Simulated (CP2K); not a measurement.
# A workflow on CH5BFN (SMILES CNBF)

Wanted: energy and forces (IPEA1-xTB), then energy and gradient, then energy and forces, then energy and gradient, then energy and forces, then energy and gradient of CH5BFN. 

Program for the calculation: CP2K 2026.2.

1 further run of the same task is left out (set aside as unsound or not needed).

### Step 1. Starting point

CH5BFN has 9 atoms, charge 0, and is taken as a singlet. SMILES: `CNBF`. One bond was lengthened or shortened from a relaxed shape.

Bond lengths: C1–N2 1.299 Å, N2–B3 1.380 Å, B3–F4 1.338 Å, C1–H5 1.093 Å, C1–H6 1.088 Å, C1–H7 1.093 Å, N2–H8 1.011 Å, B3–H9 1.170 Å. Some angles: C1–N2–B3 128.2°, N2–B3–F4 117.4°, C1–N2–H8 113.1°, B3–N2–H8 118.7°, N2–C1–H5 110.8°, N2–C1–H6 109.1°, N2–C1–H7 110.9°, N2–B3–H9 123.9°, F4–B3–H9 118.8°, H5–C1–H6 108.8°.

### Step 2. Energy and forces at IPEA1-xTB (run 1)

mol.inp reads:

```
&GLOBAL
 PROJECT mol
 RUN_TYPE ENERGY_FORCE
 PRINT_LEVEL MEDIUM
&END GLOBAL

&FORCE_EVAL
 METHOD Quickstep
 &DFT
  CHARGE 0
  MULTIPLICITY 1
  &QS
   METHOD XTB
   EPS_DEFAULT 1.0E-10
   &XTB
    GFN_TYPE TBLITE
    &TBLITE
     METHOD IPEA1
    &END TBLITE
    CHECK_ATOMIC_CHARGES F
   &END XTB
  &END QS
  &POISSON
   PERIODIC NONE
   POISSON_SOLVER ANALYTIC
  &END POISSON
  &SCF
   SCF_GUESS ATOMIC
   EPS_SCF 1.0E-07
   MAX_SCF 150
   ADDED_MOS 2
   &DIAGONALIZATION
    ALGORITHM STANDARD
   &END DIAGONALIZATION
   &MIXING
    METHOD DIRECT_P_MIXING
    ALPHA 0.4
   &END MIXING
  &END SCF
  &PRINT
   &MOMENTS
    PERIODIC F
    REFERENCE COM
    MAX_MOMENT 1
   &END MOMENTS
   &MO ON
    ENERGIES T
    OCCUPATION_NUMBERS T
    NDIGITS 6
    &EACH
     QS_SCF 0
    &END EACH
    ADD_LAST NUMERIC
   &END MO
   &HIRSHFELD OFF
   &END HIRSHFELD
  &END PRINT
 &END DFT
 &SUBSYS
  &CELL
   ABC [angstrom] 11.6 13.6 13.3
   PERIODIC NONE
  &END CELL
  &COORD
   C     -0.183679     0.814354    -0.601784
   N      0.197030    -0.374050    -0.242090
   B      0.144360    -0.942810     1.014350
   F      0.597620    -2.194780     1.141770
   H     -0.975189     0.758114    -1.354044
   H     -0.564489     1.344344     0.268196
   H      0.652141     1.380644    -1.021234
   H      0.571630    -0.918540    -1.006560
   H     -0.270230    -0.395460     1.961270
  &END COORD
  &TOPOLOGY
   &CENTER_COORDINATES
   &END CENTER_COORDINATES
  &END TOPOLOGY
 &END SUBSYS
 &PRINT
  &FORCES ON
  &END FORCES
 &END PRINT
&END FORCE_EVAL
```

Launch:

```console
OMP_NUM_THREADS=1 cp2k.psmp mol.inp > mol.out
```

Log:

```text
CP2K| version string:                                       CP2K version 2026.2
[...]
 GLOBAL| Method name                                                        CP2K
[...]
 GLOBAL| Run type                                                   ENERGY_FORCE
[...]
                             - Atoms:                                          9
[...]
                             - Spherical basis functions:                     30
[...]
 Number of electrons:                                                         24
[...]
  *** SCF run converged in    16 steps ***
[...]
  Fermi energy:                                                -0.27312927550805
[...]
 TB_DIPOLE| Moment [Debye]         -0.30635724       1.95069973      -2.05243943
 TB_DIPOLE| Derivative [a.u.]       0.00000000       0.00000000       0.00000000
[...]
 ENERGY| Total FORCE_EVAL ( QS ) energy [hartree]            -16.127227877358312
 FORCES| Atomic forces [hartree/bohr]
 FORCES|   Atom     x               y               z               |f|
 FORCES|      1 -4.54089578E-02  1.42112469E-01 -4.40808416E-02   1.55566860E-01
 FORCES|      2  4.71717946E-02 -1.46198485E-01  4.33363822E-02   1.59615843E-01
 FORCES|      3  2.52723603E-03 -1.23438724E-02  1.03434250E-02   1.63016732E-02
 FORCES|      4  2.42675694E-03 -7.10104372E-03  1.49227039E-03   7.65119873E-03
 FORCES|      5 -5.94778871E-03  7.14337616E-03 -6.07983070E-03   1.11071308E-02
 FORCES|      6 -4.69412014E-03  1.21138073E-02  2.19515664E-04   1.29933551E-02
 FORCES|      7  1.64966380E-03  9.94433289E-03 -4.43569083E-03   1.10130150E-02
 FORCES|      8  5.40753974E-03 -9.36244716E-03 -8.76952056E-03   1.39212569E-02
 FORCES|      9 -3.13212450E-03  3.69186325E-03  7.97429041E-03   9.32895309E-03
 FORCES| Sum     2.34187669E-16 -4.16333634E-17 -1.90819582E-16
 FORCES| Total atomic force                                       3.04941493E-16
[...]
```

Wall time 0.46 s (1 thread of Arm Neoverse N1, shared host); peak memory 0.14 GiB.

### Step 3. Energy and forces at IPEA1-xTB (run 2)

job.inp reads:

```
&GLOBAL
  PROJECT_NAME job
  RUN_TYPE ENERGY_FORCE
  PRINT_LEVEL MEDIUM
&END GLOBAL

&FORCE_EVAL
  METHOD QUICKSTEP
  &DFT
    ! Quickstep
    &QS
      METHOD XTB
      EPS_DEFAULT 1.0E-10
      &XTB
        GFN_TYPE TBLITE
        &TBLITE
          METHOD IPEA1
        &END TBLITE
        CHECK_ATOMIC_CHARGES F
      &END XTB
    &END QS
    &POISSON
      PERIODIC NONE
      POISSON_SOLVER ANALYTIC
    &END POISSON
    ! self-consistent field
    &SCF
      SCF_GUESS ATOMIC
      EPS_SCF 1.0E-07
      MAX_SCF 150
      ADDED_MOS 2
      &DIAGONALIZATION
        ALGORITHM STANDARD
      &END DIAGONALIZATION
      &MIXING
        METHOD DIRECT_P_MIXING
        ALPHA 0.4
      &END MIXING
    &END SCF
    &PRINT
      &MOMENTS
        PERIODIC F
        REFERENCE COM
        MAX_MOMENT 1
      &END MOMENTS
      &MO ON
        ENERGIES T
        OCCUPATION_NUMBERS T
        NDIGITS 6
        &EACH
          QS_SCF 0
        &END EACH
        ADD_LAST NUMERIC
      &END MO
      &HIRSHFELD OFF
      &END HIRSHFELD
    &END PRINT
  &END DFT
  ! structure
  &SUBSYS
    ! vacuum box
    &CELL
      ABC 11.6 13.6 13.3
      PERIODIC NONE
    &END CELL
    &COORD
      C     -0.204844     0.880422    -0.621780
      N      0.197030    -0.374050    -0.242090
      B      0.144360    -0.942810     1.014350
      F      0.597620    -2.194780     1.141770
      H     -0.996354     0.824182    -1.374040
      H     -0.585654     1.410412     0.248200
      H      0.630976     1.446712    -1.041230
      H      0.571630    -0.918540    -1.006560
      H     -0.270230    -0.395460     1.961270
    &END COORD
    &TOPOLOGY
      &CENTER_COORDINATES
      &END CENTER_COORDINATES
    &END TOPOLOGY
  &END SUBSYS
  ! extra output
  &PRINT
    &FORCES ON
    &END FORCES
  &END PRINT
&END FORCE_EVAL
```

Launch:

```console
OMP_NUM_THREADS=1 cp2k.psmp job.inp > job.out
```

Log:

```text
CP2K| version string:                                       CP2K version 2026.2
[...]
 GLOBAL| Method name                                                        CP2K
[...]
 GLOBAL| Run type                                                   ENERGY_FORCE
[...]
                             - Atoms:                                          9
[...]
                             - Spherical basis functions:                     30
[...]
 Number of electrons:                                                         24
[...]
  *** SCF run converged in    16 steps ***
[...]
  Fermi energy:                                                -0.27269471651542
[...]
 TB_DIPOLE| Moment [Debye]         -0.33680867       2.04462634      -2.08050241
 TB_DIPOLE| Derivative [a.u.]       0.00000000       0.00000000       0.00000000
[...]
 ENERGY| Total FORCE_EVAL ( QS ) energy [hartree]            -16.145089031504817
 FORCES| Atomic forces [hartree/bohr]
 FORCES|   Atom     x               y               z               |f|
 FORCES|      1 -1.93872057E-02  6.11013591E-02 -1.99531426E-02   6.71369327E-02
 FORCES|      2  1.91191690E-02 -5.74487451E-02  1.45183936E-02   6.22630283E-02
 FORCES|      3  1.31183234E-03 -8.67830535E-03  9.39341826E-03   1.28557456E-02
 FORCES|      4  2.06117552E-03 -5.72044328E-03  7.51776095E-04   6.12675144E-03
 FORCES|      5 -2.53421709E-03  2.15819709E-03 -2.53369545E-03   4.18326231E-03
 FORCES|      6 -2.63480556E-03  6.63281284E-03  4.53290686E-04   7.15135504E-03
 FORCES|      7  1.31446966E-03  3.54972239E-03 -1.69269991E-03   4.14651570E-03
 FORCES|      8  3.88821987E-03 -5.15944789E-03 -9.14317156E-03   1.11953447E-02
 FORCES|      9 -3.13863802E-03  3.56485023E-03  8.20583093E-03   9.48129037E-03
 FORCES| Sum    -4.42354486E-17 -1.12757026E-16  2.75821033E-16
 FORCES| Total atomic force                                       3.01244359E-16
[...]
```

Wall time 0.44 s (1 thread of Arm Neoverse N1, shared host); peak memory 0.14 GiB.

### Step 4. Energy and gradient at IPEA1-xTB (run 3)

molecule.inp reads:

```
&GLOBAL
 PROJECT_NAME molecule
 RUN_TYPE ENERGY_FORCE
 PRINT_LEVEL MEDIUM
&END GLOBAL

&FORCE_EVAL
 METHOD Quickstep
 &DFT
  &QS
   METHOD XTB
   EPS_DEFAULT 1.0E-10
   &XTB
    GFN_TYPE TBLITE
    &TBLITE
     METHOD IPEA1
    &END TBLITE
    CHECK_ATOMIC_CHARGES F
   &END XTB
  &END QS
  &POISSON
   PERIODIC NONE
   POISSON_SOLVER ANALYTIC
  &END POISSON
  &SCF
   SCF_GUESS ATOMIC
   EPS_SCF 1.0E-07
   MAX_SCF 150
   ADDED_MOS 2
   &DIAGONALIZATION
    ALGORITHM STANDARD
   &END DIAGONALIZATION
   &MIXING
    METHOD DIRECT_P_MIXING
    ALPHA 0.4
   &END MIXING
  &END SCF
  &PRINT
   &MOMENTS
    PERIODIC F
    REFERENCE COM
    MAX_MOMENT 1
   &END MOMENTS
   &MO ON
    ENERGIES T
    OCCUPATION_NUMBERS T
    NDIGITS 6
    &EACH
     QS_SCF 0
    &END EACH
    ADD_LAST NUMERIC
   &END MO
   &HIRSHFELD OFF
   &END HIRSHFELD
  &END PRINT
 &END DFT
 &SUBSYS
  &CELL
   ABC 11.6 13.7 13.4
   PERIODIC NONE
  &END CELL
  &COORD
   C     -0.225980     0.946398    -0.641750
   N      0.197030    -0.374050    -0.242090
   B      0.144360    -0.942810     1.014350
   F      0.597620    -2.194780     1.141770
   H     -1.017490     0.890158    -1.394010
   H     -0.606790     1.476388     0.228230
   H      0.609840     1.512688    -1.061200
   H      0.571630    -0.918540    -1.006560
   H     -0.270230    -0.395460     1.961270
  &END COORD
  &TOPOLOGY
   &CENTER_COORDINATES
   &END CENTER_COORDINATES
  &END TOPOLOGY
 &END SUBSYS
 &PRINT
  &FORCES ON
  &END FORCES
 &END PRINT
&END FORCE_EVAL
```

Launch:

```console
OMP_NUM_THREADS=1 cp2k.psmp molecule.inp > molecule.out
```

Log:

```text
CP2K| version string:                                       CP2K version 2026.2
[...]
 GLOBAL| Method name                                                        CP2K
[...]
 GLOBAL| Run type                                                   ENERGY_FORCE
[...]
                             - Atoms:                                          9
[...]
                             - Spherical basis functions:                     30
[...]
 Number of electrons:                                                         24
[...]
  *** SCF run converged in    16 steps ***
[...]
  Fermi energy:                                                -0.27264636948102
[...]
 TB_DIPOLE| Moment [Debye]         -0.36915095       2.14793926      -2.11628905
 TB_DIPOLE| Derivative [a.u.]       0.00000000       0.00000000       0.00000000
[...]
 ENERGY| Total FORCE_EVAL ( QS ) energy [hartree]            -16.150699326985400
 FORCES| Atomic forces [hartree/bohr]
 FORCES|   Atom     x               y               z               |f|
 FORCES|      1 -2.14493588E-03  7.41472069E-03 -3.95367373E-03   8.67239118E-03
 FORCES|      2  7.37038773E-05  2.69994721E-03 -4.86977474E-03   5.56864914E-03
 FORCES|      3  1.69957085E-04 -5.18356607E-03  8.41937483E-03   9.88858509E-03
 FORCES|      4  1.85318781E-03 -4.81974628E-03  1.28908595E-04   5.16535349E-03
 FORCES|      5  1.49942187E-04 -2.10895485E-03  2.07016993E-04   2.12438915E-03
 FORCES|      6 -9.32490021E-04  1.98406229E-03  8.60080999E-04   2.35494801E-03
 FORCES|      7  1.28922609E-03 -1.73397751E-03  4.66668955E-04   2.21055690E-03
 FORCES|      8  2.68431806E-03 -1.71154664E-03 -9.65434707E-03   1.01656959E-02
 FORCES|      9 -3.14290921E-03  3.45906116E-03  8.39574517E-03   9.60892915E-03
 FORCES| Sum    -3.90312782E-18 -2.61509564E-16  1.47451495E-16
 FORCES| Total atomic force                                       3.00240620E-16
[...]
```

Run time: 0.45 s. Hardware: 1 thread of Arm Neoverse N1, shared host; peak memory 0.14 GiB.

(Part 1 of 2 ends here.)
